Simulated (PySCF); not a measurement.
# BH6OPSi: core binding energies at several levels of theory, part 2 of 4

PySCF 2.14.0. Atoms count from 0. The steps go on from the part before.

### 5 X-ray photoelectron lines: PBE0, X2C

Job settings and geometry (Å):

```
{"job": {"kind": "xps", "xc": "PBE0"}, "charge": 0, "multiplicity": 1}
B      2.007829    -0.187431    -0.676229
P      0.594611    -0.916951     0.261397
Si    -1.100741     0.547084     0.164168
O     -2.534812    -0.148152     0.640821
H      3.139023    -0.340570    -0.287511
H      1.780614     0.330663    -1.742550
H      0.972455    -1.024536     1.624476
H     -1.102727     0.978279    -1.266497
H     -0.916849     1.707419     1.074104
H     -2.786203    -0.959678     0.189020
```

With the program's defaults for keys left out, this is: delta-SCF UKS PBE0, pcX-2 on the ionised atom, pcseg-1 elsewhere, spin-free X2C.

Log:

```text
ground state, core basis on atom 0 (B), 125 functions
  cycle   1  E = -735.40902741  |g| = 6.31e-01
  cycle   2  E = -735.28625747  |g| = 1.02e+00
  cycle   3  E = -735.48741473  |g| = 6.62e-02
  cycle   4  E = -735.48842929  |g| = 2.88e-02
  cycle   5  E = -735.48872743  |g| = 6.84e-03
  cycle   6  E = -735.48874202  |g| = 2.12e-03
  cycle   7  E = -735.48874303  |g| = 3.31e-04
  E(ground) = -735.48848755 Eh
hole in B 1s of atom 0
  cycle   1  E = -727.87356738  |g| = 1.16e+00
  cycle   2  E = -725.87892007  |g| = 1.97e+00
  cycle   3  E = -728.08804380  |g| = 6.88e-01
  cycle   4  E = -728.29156601  |g| = 2.04e-01
  cycle   5  E = -728.30114159  |g| = 1.49e-01
  cycle   6  E = -728.31489203  |g| = 3.15e-02
  cycle   7  E = -728.31616505  |g| = 2.00e-02
  cycle   8  E = -728.31702560  |g| = 1.37e-02
  cycle   9  E = -728.31824810  |g| = 1.11e-02
  cycle  10  E = -728.31926588  |g| = 9.62e-03
  cycle  11  E = -728.31940387  |g| = 2.29e-03
  cycle  12  E = -728.31941313  |g| = 4.90e-04
  E(ion) = -728.31918150 Eh   <S^2> = 1.1035   hole on atom = 1.000   binding energy = 195.087 eV
ground state, core basis on atom 1 (P), 136 functions
  cycle   1  E = -735.59010795  |g| = 2.40e-01
  cycle   2  E = -735.59016165  |g| = 2.18e-02
  cycle   3  E = -735.59015915  |g| = 1.49e-02
  cycle   4  E = -735.59019688  |g| = 4.14e-03
  cycle   5  E = -735.59020317  |g| = 5.41e-04
  cycle   6  E = -735.59020222  |g| = 1.19e-04
  E(ground) = -735.59004855 Eh
hole in P 1s of atom 1
  cycle   1  E = -655.53192918  |g| = 4.76e+00
  cycle   2  E = -655.95198993  |g| = 1.98e+00
  cycle   3  E = -656.43203289  |g| = 6.85e-01
  cycle   4  E = -656.64871814  |g| = 2.72e-01
  cycle   5  E = -656.68231954  |g| = 1.05e-01
  cycle   6  E = -656.68661628  |g| = 1.92e-02
  cycle   7  E = -656.68676990  |g| = 7.75e-03
  cycle   8  E = -656.68680397  |g| = 6.39e-04
  cycle   9  E = -656.68680301  |g| = 3.25e-04
  E(ion) = -656.68665108 Eh   <S^2> = 0.7518   hole on atom = 1.000   binding energy = 2147.071 eV
hole in P 2p of atom 1
  cycle   1  E = -730.20107093  |g| = 1.37e+00
  cycle   2  E = -730.21095744  |g| = 1.06e+00
  cycle   3  E = -730.56960551  |g| = 1.98e-01
  cycle   4  E = -730.58646560  |g| = 1.14e-01
  cycle   5  E = -730.59109346  |g| = 3.50e-02
  cycle   6  E = -730.59168272  |g| = 5.29e-03
  cycle   7  E = -730.59170104  |g| = 1.26e-03
  cycle   8  E = -730.59170273  |g| = 4.19e-04
  E(ion) = -730.59156240 Eh   <S^2> = 0.7532   hole on atom = 1.002   binding energy = 136.016 eV
  2p3/2 = 135.686 eV   2p1/2 = 136.564 eV
ground state, core basis on atom 2 (Si), 136 functions
  cycle   1  E = -735.56866283  |g| = 2.10e-01
  cycle   2  E = -735.56875897  |g| = 3.27e-02
  cycle   3  E = -735.56878994  |g| = 2.36e-02
  cycle   4  E = -735.56891173  |g| = 4.26e-03
  cycle   5  E = -735.56891734  |g| = 6.67e-04
  cycle   6  E = -735.56891926  |g| = 1.11e-04
  E(ground) = -735.56895033 Eh
hole in Si 1s of atom 2
  cycle   1  E = -666.67417609  |g| = 4.38e+00
  cycle   2  E = -666.84385115  |g| = 2.01e+00
  cycle   3  E = -667.40683449  |g| = 7.29e-01
  cycle   4  E = -667.71422255  |g| = 2.52e-01
  cycle   5  E = -667.75140604  |g| = 7.97e-02
  cycle   6  E = -667.75351422  |g| = 3.07e-02
  cycle   7  E = -667.75393453  |g| = 5.69e-03
  cycle   8  E = -667.75395637  |g| = 1.18e-03
  cycle   9  E = -667.75395763  |g| = 4.61e-04
  E(ion) = -667.75401286 Eh   <S^2> = 0.7519   hole on atom = 1.000   binding energy = 1845.338 eV
hole in Si 2p of atom 2
  cycle   1  E = -731.28942632  |g| = 1.23e+00
  cycle   2  E = -731.18320675  |g| = 1.05e+00
  cycle   3  E = -731.57457707  |g| = 2.58e-01
  cycle   4  E = -731.61802034  |g| = 7.10e-02
  cycle   5  E = -731.62006346  |g| = 3.87e-02
  cycle   6  E = -731.62067654  |g| = 6.64e-03
  cycle   7  E = -731.62070363  |g| = 1.21e-03
  cycle   8  E = -731.62070425  |g| = 4.59e-04
  E(ion) = -731.62076677 Eh   <S^2> = 0.7527   hole on atom = 1.002   binding energy = 107.436 eV
  2p3/2 = 107.257 eV   2p1/2 = 107.875 eV
ground state, core basis on atom 3 (O), 125 functions
  cycle   1  E = -735.52745572  |g| = 9.07e-02
  cycle   2  E = -735.52736494  |g| = 3.42e-02
  cycle   3  E = -735.52730048  |g| = 4.00e-02
  cycle   4  E = -735.52757700  |g| = 1.99e-03
  cycle   5  E = -735.52757772  |g| = 3.22e-04
  E(ground) = -735.52747738 Eh
hole in O 1s of atom 3
  cycle   1  E = -714.94117984  |g| = 2.23e+00
  cycle   2  E = -714.26931051  |g| = 2.20e+00
  cycle   3  E = -715.66032602  |g| = 4.15e-01
  cycle   4  E = -715.72864124  |g| = 1.88e-01
  cycle   5  E = -715.75512690  |g| = 4.31e-02
  cycle   6  E = -715.75625636  |g| = 7.60e-03
  cycle   7  E = -715.75629848  |g| = 3.23e-03
  cycle   8  E = -715.75630758  |g| = 1.05e-03
  cycle   9  E = -715.75630774  |g| = 4.79e-04
  E(ion) = -715.75635158 Eh   <S^2> = 0.7579   hole on atom = 1.000   binding energy = 538.000 eV
```

Wall time 28 s (1 thread of Arm Neoverse V1, shared host); peak memory 0.51 GiB.

The holes in one table. −ε is the ground-state orbital energy:

| hole | stands for | environment | ΔSCF (eV; 2p as the shell's mean) | −ε (eV) | ⟨S²⟩ |
| --- | --- | --- | --- | --- | --- |
| B1s on B0 | B0 | boron bonded to P, 2 H | 195.09 (doubtful) | 185.1 | 1.103 |
| P1s on P1 | P1 | phosphorus bonded to B, Si, H | 2147.07 | 2106.3 | 0.752 |
| P2p on P1 | P1 | phosphorus bonded to B, Si, H | 135.98 | 128.9 | 0.753 |
| Si1s on Si2 | Si2 | silicon bonded to O, P, 2 H | 1845.34 | 1807.7 | 0.752 |
| Si2p on Si2 | Si2 | silicon bonded to O, P, 2 H | 107.46 | 100.5 | 0.753 |
| O1s on O3 | O3 | oxygen bonded to Si, H | 538.00 | 523.4 | 0.758 |

Doubtful: the ion did not converge, its hole moved, or its ⟨S²⟩ is well above 0.75.

With the spin-orbit splitting: P1 2p3/2 135.69, 2p1/2 136.56 eV; Si2 2p3/2 107.26, 2p1/2 107.88 eV. The table gives each 2p level as the mean over the whole 2p shell (two parts 2p3/2, one part 2p1/2), which differs a little from the single hole in the log.

### 6 X-ray photoelectron lines: PBE, X2C

The job, as its differences from that of step 5:

```diff
@@ -1,2 +1,2 @@
-{"job": {"kind": "xps", "xc": "PBE0"}, "charge": 0, "multiplicity": 1}
+{"job": {"kind": "xps", "xc": "PBE"}, "charge": 0, "multiplicity": 1}
 B      2.007829    -0.187431    -0.676229
```

With the program's defaults for keys left out, this is: delta-SCF UKS PBE, pcX-2 on the ionised atom, pcseg-1 elsewhere, spin-free X2C.

Log:

```text
ground state, core basis on atom 0 (B), 125 functions
  cycle   1  E = -735.30704635  |g| = 7.56e-01
  cycle   2  E = -734.77300892  |g| = 1.75e+00
  cycle   3  E = -735.41681648  |g| = 1.65e-01
  cycle   4  E = -735.42212626  |g| = 1.08e-01
  cycle   5  E = -735.42610214  |g| = 3.64e-02
  cycle   6  E = -735.42659180  |g| = 1.05e-02
  cycle   7  E = -735.42663474  |g| = 1.82e-03
  cycle   8  E = -735.42663545  |g| = 5.39e-04
  cycle   9  E = -735.42663561  |g| = 9.47e-05
  E(ground) = -735.42629921 Eh
hole in B 1s of atom 0
  cycle   1  E = -727.82541882  |g| = 1.17e+00
  cycle   2  E = -724.79776191  |g| = 2.32e+00
  cycle   3  E = -727.93937336  |g| = 8.58e-01
  cycle   4  E = -728.20491831  |g| = 3.45e-01
  cycle   5  E = -728.15331670  |g| = 4.04e-01
  cycle   6  E = -728.26926398  |g| = 6.74e-02
  cycle   7  E = -728.27312528  |g| = 2.72e-02
  cycle   8  E = -728.27372603  |g| = 1.32e-02
  cycle   9  E = -728.27395878  |g| = 7.56e-03
  cycle  10  E = -728.27410292  |g| = 3.47e-03
  cycle  11  E = -728.27412855  |g| = 1.18e-03
  cycle  12  E = -728.27413036  |g| = 2.81e-04
  E(ion) = -728.27383307 Eh   <S^2> = 0.9580   hole on atom = 1.000   binding energy = 194.629 eV
ground state, core basis on atom 1 (P), 136 functions
  cycle   1  E = -735.52827959  |g| = 3.08e-01
  cycle   2  E = -735.52833390  |g| = 3.64e-02
  cycle   3  E = -735.52825563  |g| = 3.13e-02
  cycle   4  E = -735.52840567  |g| = 1.29e-02
  cycle   5  E = -735.52845035  |g| = 2.49e-03
  cycle   6  E = -735.52845133  |g| = 3.22e-04
  E(ground) = -735.52823324 Eh
hole in P 1s of atom 1
  cycle   1  E = -655.50550993  |g| = 4.79e+00
  cycle   2  E = -655.07548507  |g| = 2.56e+00
  cycle   3  E = -655.06040837  |g| = 1.52e+00
  cycle   4  E = -656.49310434  |g| = 5.53e-01
  cycle   5  E = -656.63116712  |g| = 2.75e-01
  cycle   6  E = -656.66382004  |g| = 1.10e-01
  cycle   7  E = -656.66732892  |g| = 5.58e-02
  cycle   8  E = -656.66906706  |g| = 6.01e-03
  cycle   9  E = -656.66908979  |g| = 1.79e-03
  cycle  10  E = -656.66909177  |g| = 3.64e-04
  E(ion) = -656.66888884 Eh   <S^2> = 0.7514   hole on atom = 1.000   binding energy = 2145.872 eV
hole in P 2p of atom 1
  cycle   1  E = -730.14792561  |g| = 1.38e+00
  cycle   2  E = -729.68524150  |g| = 1.47e+00
  cycle   3  E = -730.42610546  |g| = 4.49e-01
  cycle   4  E = -730.51600815  |g| = 2.50e-01
  cycle   5  E = -730.53524071  |g| = 1.03e-01
  cycle   6  E = -730.54086565  |g| = 2.41e-02
  cycle   7  E = -730.54123338  |g| = 3.24e-03
  cycle   8  E = -730.54123794  |g| = 1.33e-03
  cycle   9  E = -730.54123978  |g| = 2.10e-04
  E(ion) = -730.54105208 Eh   <S^2> = 0.7519   hole on atom = 1.002   binding energy = 135.708 eV
  2p3/2 = 135.367 eV   2p1/2 = 136.255 eV
ground state, core basis on atom 2 (Si), 136 functions
  cycle   1  E = -735.50621786  |g| = 2.69e-01
  cycle   2  E = -735.50603693  |g| = 5.66e-02
  cycle   3  E = -735.50537958  |g| = 6.28e-02
  cycle   4  E = -735.50645903  |g| = 1.96e-02
  cycle   5  E = -735.50660735  |g| = 3.15e-03
  cycle   6  E = -735.50661151  |g| = 4.36e-04
  E(ground) = -735.50664717 Eh
hole in Si 1s of atom 2
  cycle   1  E = -666.64597942  |g| = 4.42e+00
  cycle   2  E = -665.55786731  |g| = 2.67e+00
  cycle   3  E = -663.97091676  |g| = 1.85e+00
  cycle   4  E = -666.59120423  |g| = 1.37e+00
  cycle   5  E = -667.69747679  |g| = 2.06e-01
  cycle   6  E = -667.71749986  |g| = 1.87e-01
  cycle   7  E = -667.73392566  |g| = 4.46e-02
  cycle   8  E = -667.73515437  |g| = 2.05e-02
  cycle   9  E = -667.73550319  |g| = 5.68e-03
  cycle  10  E = -667.73552447  |g| = 1.11e-03
  cycle  11  E = -667.73552471  |g| = 2.67e-04
  E(ion) = -667.73559640 Eh   <S^2> = 0.7515   hole on atom = 1.000   binding energy = 1844.144 eV
hole in Si 2p of atom 2
  cycle   1  E = -731.23717925  |g| = 1.24e+00
  cycle   2  E = -730.39223062  |g| = 1.57e+00
  cycle   3  E = -731.39828545  |g| = 4.50e-01
  cycle   4  E = -731.55292731  |g| = 1.59e-01
  cycle   5  E = -731.56703022  |g| = 1.01e-01
  cycle   6  E = -731.57148005  |g| = 3.40e-02
  cycle   7  E = -731.57198270  |g| = 5.60e-03
  cycle   8  E = -731.57200179  |g| = 3.00e-03
  cycle   9  E = -731.57200800  |g| = 8.58e-04
  cycle  10  E = -731.57200879  |g| = 1.40e-04
  E(ion) = -731.57208894 Eh   <S^2> = 0.7517   hole on atom = 1.002   binding energy = 107.065 eV
  2p3/2 = 106.891 eV   2p1/2 = 107.517 eV
ground state, core basis on atom 3 (O), 125 functions
  cycle   1  E = -735.46443844  |g| = 1.14e-01
  cycle   2  E = -735.46390311  |g| = 6.05e-02
  cycle   3  E = -735.46333085  |g| = 8.31e-02
  cycle   4  E = -735.46464078  |g| = 6.48e-03
  cycle   5  E = -735.46465477  |g| = 1.03e-03
  cycle   6  E = -735.46465652  |g| = 1.70e-04
  E(ground) = -735.46450839 Eh
hole in O 1s of atom 3
  cycle   1  E = -714.88538221  |g| = 2.24e+00
  cycle   2  E = -712.38321039  |g| = 2.81e+00
  cycle   3  E = -715.36549671  |g| = 7.11e-01
  cycle   4  E = -715.55327403  |g| = 4.30e-01
  cycle   5  E = -715.68568019  |g| = 1.50e-01
  cycle   6  E = -715.70188434  |g| = 4.39e-02
  cycle   7  E = -715.70312905  |g| = 2.07e-02
  cycle   8  E = -715.70344365  |g| = 6.12e-03
  cycle   9  E = -715.70347542  |g| = 9.98e-04
  cycle  10  E = -715.70347595  |g| = 2.58e-04
  E(ion) = -715.70353289 Eh   <S^2> = 0.7565   hole on atom = 1.000   binding energy = 537.724 eV
```

Wall time 16 s (1 thread of Arm Neoverse V1, shared host); peak memory 0.52 GiB.

The holes in one table. −ε is the ground-state orbital energy:

```csv
hole,stands for,environment,ΔSCF (eV; 2p as the shell's mean),−ε (eV),⟨S²⟩
B1s on B0,B0,"boron bonded to P, 2 H",194.63 (doubtful),177.5,0.958
P1s on P1,P1,"phosphorus bonded to B, Si, H",2145.87,2081.4,0.751
P2p on P1,P1,"phosphorus bonded to B, Si, H",135.66,122.9,0.752
Si1s on Si2,Si2,"silicon bonded to O, P, 2 H",1844.14,1784.5,0.751
Si2p on Si2,Si2,"silicon bonded to O, P, 2 H",107.10,95.0,0.752
O1s on O3,O3,"oxygen bonded to Si, H",537.72,511.0,0.756
```

Doubtful: the ion did not converge, its hole moved, or its ⟨S²⟩ is well above 0.75.

With the spin-orbit splitting: P1 2p3/2 135.37, 2p1/2 136.25 eV; Si2 2p3/2 106.89, 2p1/2 107.52 eV. The table gives each 2p level as the mean over the whole 2p shell (two parts 2p3/2, one part 2p1/2), which differs a little from the single hole in the log.

### 7 Core-electron binding energies: HF, X2C

The job, as its differences from that of step 6:

```diff
@@ -1,2 +1,2 @@
-{"job": {"kind": "xps", "xc": "PBE"}, "charge": 0, "multiplicity": 1}
+{"job": {"kind": "xps", "xc": "HF"}, "charge": 0, "multiplicity": 1}
 B      2.007829    -0.187431    -0.676229
```

Level: delta-SCF UKS HF, pcX-2 on the ionised atom, pcseg-1 elsewhere, spin-free X2C.

Log:

```text
ground state, core basis on atom 0 (B), 125 functions
  cycle   1  E = -733.94539755  |g| = 5.13e-01
  cycle   2  E = -734.00733531  |g| = 2.83e-01
  cycle   3  E = -734.02373656  |g| = 6.24e-02
  cycle   4  E = -734.02533178  |g| = 1.16e-02
  cycle   5  E = -734.02544417  |g| = 3.79e-03
  cycle   6  E = -734.02546313  |g| = 1.52e-03
  cycle   7  E = -734.02546645  |g| = 3.64e-04
  E(ground) = -734.02546645 Eh
hole in B 1s of atom 0
  cycle   1  E = -726.40072359  |g| = 1.14e+00
  cycle   2  E = -726.54496718  |g| = 7.29e-01
  cycle   3  E = -726.80238354  |g| = 1.87e-01
  cycle   4  E = -726.82407606  |g| = 3.05e-02
  cycle   5  E = -726.82605694  |g| = 2.24e-02
  cycle   6  E = -726.82818812  |g| = 2.26e-02
  cycle   7  E = -726.82839905  |g| = 2.28e-02
  cycle   8  E = -726.82486100  |g| = 1.77e-02
  cycle   9  E = -726.82211039  |g| = 1.38e-02
  cycle  10  E = -726.82204499  |g| = 5.97e-03
  cycle  11  E = -726.82210490  |g| = 1.92e-03
  cycle  12  E = -726.82211269  |g| = 6.18e-04
  cycle  13  E = -726.82211292  |g| = 2.47e-04
  E(ion) = -726.82211292 Eh   <S^2> = 0.8181   hole on atom = 1.000   binding energy = 196.013 eV
ground state, core basis on atom 1 (P), 136 functions
  cycle   1  E = -734.12857705  |g| = 8.31e-02
  cycle   2  E = -734.12874006  |g| = 6.50e-03
  cycle   3  E = -734.12874902  |g| = 1.72e-03
  cycle   4  E = -734.12875040  |g| = 6.76e-04
  cycle   5  E = -734.12875080  |g| = 2.51e-04
  E(ground) = -734.12875080 Eh
hole in P 1s of atom 1
  cycle   1  E = -653.98137297  |g| = 4.68e+00
  cycle   2  E = -654.97461656  |g| = 1.09e+00
  cycle   3  E = -655.10532887  |g| = 1.12e-01
  cycle   4  E = -655.10896330  |g| = 2.45e-02
  cycle   5  E = -655.10921015  |g| = 7.69e-03
  cycle   6  E = -655.10924837  |g| = 2.95e-03
  cycle   7  E = -655.10926171  |g| = 1.41e-03
  cycle   8  E = -655.10926719  |g| = 5.88e-04
  cycle   9  E = -655.10926815  |g| = 2.52e-04
  E(ion) = -655.10926815 Eh   <S^2> = 0.7544   hole on atom = 1.000   binding energy = 2150.230 eV
hole in P 2p of atom 1
  cycle   1  E = -728.76064101  |g| = 1.35e+00
  cycle   2  E = -729.09309150  |g| = 4.85e-01
  cycle   3  E = -729.14261690  |g| = 3.15e-02
  cycle   4  E = -729.14324258  |g| = 1.62e-02
  cycle   5  E = -729.14340924  |g| = 6.98e-03
  cycle   6  E = -729.14349483  |g| = 4.36e-03
  cycle   7  E = -729.14354263  |g| = 4.57e-03
  cycle   8  E = -729.14350653  |g| = 1.28e-03
  cycle   9  E = -729.14351031  |g| = 4.29e-04
  E(ion) = -729.14351031 Eh   <S^2> = 0.7625   hole on atom = 1.002   binding energy = 135.655 eV
  2p3/2 = 135.366 eV   2p1/2 = 136.217 eV
ground state, core basis on atom 2 (Si), 136 functions
  cycle   1  E = -734.10908719  |g| = 7.64e-02
  cycle   2  E = -734.10941099  |g| = 8.82e-03
  cycle   3  E = -734.10942910  |g| = 2.38e-03
  cycle   4  E = -734.10943126  |g| = 7.94e-04
  cycle   5  E = -734.10943174  |g| = 2.09e-04
  E(ground) = -734.10943174 Eh
hole in Si 1s of atom 2
  cycle   1  E = -665.12768306  |g| = 4.32e+00
  cycle   2  E = -666.05375112  |g| = 1.03e+00
  cycle   3  E = -666.17238895  |g| = 1.24e-01
  cycle   4  E = -666.17803421  |g| = 4.37e-02
  cycle   5  E = -666.17889221  |g| = 1.00e-02
  cycle   6  E = -666.17899047  |g| = 4.21e-03
  cycle   7  E = -666.17902713  |g| = 1.78e-03
  cycle   8  E = -666.17903639  |g| = 7.21e-04
  cycle   9  E = -666.17903796  |g| = 3.49e-04
  E(ion) = -666.17903796 Eh   <S^2> = 0.7547   hole on atom = 1.000   binding energy = 1848.480 eV
hole in Si 2p of atom 2
  cycle   1  E = -729.84348733  |g| = 1.21e+00
  cycle   2  E = -730.12011012  |g| = 4.29e-01
  cycle   3  E = -730.16404072  |g| = 5.10e-02
  cycle   4  E = -730.16540554  |g| = 2.32e-02
  cycle   5  E = -730.16576744  |g| = 8.44e-03
  cycle   6  E = -730.16587878  |g| = 4.44e-03
  cycle   7  E = -730.16593444  |g| = 1.92e-03
  cycle   8  E = -730.16594826  |g| = 8.52e-04
  cycle   9  E = -730.16595134  |g| = 3.95e-04
  E(ion) = -730.16595134 Eh   <S^2> = 0.7631   hole on atom = 1.002   binding energy = 107.308 eV
  2p3/2 = 107.102 eV   2p1/2 = 107.696 eV
ground state, core basis on atom 3 (O), 125 functions
  cycle   1  E = -734.06742238  |g| = 3.54e-02
  cycle   2  E = -734.06752910  |g| = 7.60e-03
  cycle   3  E = -734.06753763  |g| = 4.30e-03
  cycle   4  E = -734.06754077  |g| = 4.94e-04
  E(ground) = -734.06754077 Eh
hole in O 1s of atom 3
  cycle   1  E = -713.48558444  |g| = 2.20e+00
  cycle   2  E = -714.02145474  |g| = 1.13e+00
  cycle   3  E = -714.28995579  |g| = 9.67e-02
  cycle   4  E = -714.29266850  |g| = 1.95e-02
  cycle   5  E = -714.29303614  |g| = 8.86e-03
  cycle   6  E = -714.29313305  |g| = 2.53e-03
  cycle   7  E = -714.29314147  |g| = 8.91e-04
  cycle   8  E = -714.29314255  |g| = 2.85e-04
  E(ion) = -714.29314255 Eh   <S^2> = 0.7680   hole on atom = 1.000   binding energy = 538.089 eV
```

Wall time 16 s (1 thread of Arm Neoverse V1, shared host); peak memory 0.52 GiB.

Binding energies by hole, beside the orbital energy of the ground state; the difference holds orbital relaxation and, for a density functional, its self-interaction error:

```csv
hole,stands for,environment,ΔSCF (eV; 2p as the shell's mean),−ε (eV),⟨S²⟩
B1s on B0,B0,"boron bonded to P, 2 H",196.01,207.5,0.818
P1s on P1,P1,"phosphorus bonded to B, Si, H",2150.23,2180.9,0.754
P2p on P1,P1,"phosphorus bonded to B, Si, H",135.65,146.1,0.762
Si1s on Si2,Si2,"silicon bonded to O, P, 2 H",1848.48,1877.1,0.755
Si2p on Si2,Si2,"silicon bonded to O, P, 2 H",107.30,116.1,0.763
O1s on O3,O3,"oxygen bonded to Si, H",538.09,560.1,0.768
```

With the spin-orbit splitting: P1 2p3/2 135.37, 2p1/2 136.22 eV; Si2 2p3/2 107.10, 2p1/2 107.70 eV. The table gives each 2p level as the mean over the whole 2p shell (two parts 2p3/2, one part 2p1/2), which differs a little from the single hole in the log.

(Continued in part 3 of 4.)
